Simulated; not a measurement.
# BrCl (bromine chloride): interaction energy of a dimer with the counterpoise correction from a Python script

How strongly do two molecules of BrCl (bromine chloride) bind, and how much of that is basis error? Aim: the interaction energy of a dimer with the counterpoise correction, for BrCl (bromine chloride), run from a script. SMILES: ClBr.

All numbers are computed with the Python package of the program. Level of theory: B3LYP+D3(BJ)/def2-SVPD.

**1. Starting point**

Bond lengths: Cl1–Br2 2.157 Å.

The script holds or builds the structure itself.

**2. The script**

run_dimer.py

```python
"""Binding of a BrCl dimer at a trial geometry."""

import dft as az

BASIS_SET = "def2-SVPD"
XC = "b3lyp"
VDW = "d3bj"

FIRST = [
    ("Cl", (1.0785, 0.0, 0.0)),
    ("Br", (-1.0785, 0.0, 0.0)),
]
SECOND = [
    ("Cl", (-5.4871, -2.7314, 0.543)),
    ("Br", (-3.4063, -2.3854, 0.0922)),
]

def energy(atoms, ghosts=()):
    molecule = az.Crystal.molecule()
    for symbol, xyz in atoms:
        molecule = molecule.atom(symbol, xyz)
    calc = (
        molecule.calculation()
        .basis(gaussian=BASIS_SET)
        .functional(XC, dispersion=VDW)
    )
    deck = calc.input()
    if ghosts:
        deck = deck.set(az.key.basis.gaussian.ghost_atoms, [{"symbol": s, "position_ang": list(xyz)} for s, xyz in ghosts])
    return az.Session.from_dict(deck).plan().execute().report["free_energy_ev"]


def main() -> None:
    # ghost atoms carry the functions of the partner
    both = energy(FIRST + SECOND)
    alone = energy(FIRST) + energy(SECOND)
    ghosted = energy(FIRST, SECOND) + energy(SECOND, FIRST)
    print(f"dimer {both:.6f} eV")
    print(f"interaction, uncorrected   {96.485332 * (both - alone):8.3f} kJ/mol")
    print(f"interaction, counterpoise  {96.485332 * (both - ghosted):8.3f} kJ/mol")
    print(f"basis-set superposition    {96.485332 * (alone - ghosted):8.3f} kJ/mol")


if __name__ == "__main__":
    main()
```

**3. The run**

Command:

```console
$ python run_dimer.py
```

Standard output:

```text
dimer -165114.761991 eV
interaction, uncorrected    -11.654 kJ/mol
interaction, counterpoise    -9.128 kJ/mol
basis-set superposition       2.526 kJ/mol
```

Run time: 19 s. Hardware: 1 thread of Arm Neoverse V1, shared host; peak memory 0.42 GiB.

**4. The runs side by side**

One row for each of the 5 runs:

| run | system | ghost atoms | energy (eV) | SCF cycles | CPU time (s) |
| --- | --- | --- | --- | --- | --- |
| 1 | Br2Cl2 | not set | -165114.7620 | 16 | 7.3 |
| 2 | BrCl | not set | -82557.3206 | 15 | 1.4 |
| 3 | BrCl | not set | -82557.3206 | 15 | 1.3 |
| 4 | BrCl | a list of 2 | -82557.3335 | 13 | 4.2 |
| 5 | BrCl | a list of 2 | -82557.3339 | 13 | 4.4 |

Totals carry meaning only in balanced differences at one level of theory.

**5. What came out**

| quantity | value |
| --- | --- |
| interaction energy, uncorrected | -11.654 kJ/mol |
| interaction energy, counterpoise | -9.128 kJ/mol |
| runs compared | 5 |

**Reading.** The counterpoise correction takes away 22 % of the apparent binding. Uncorrected it is -11.654 kJ/mol, with the counterpoise correction -9.128 kJ/mol; the difference, 2.526 kJ/mol, is the superposition error. Reading the output:
- The dimer is a generated trial pose of unrelaxed monomers, not a minimum, so the figure is no binding energy, and the basis set is small.
- b3lyp holds the VWN-RPA fit, as in Gaussian; the form of ORCA and Turbomole is b3lyp5.
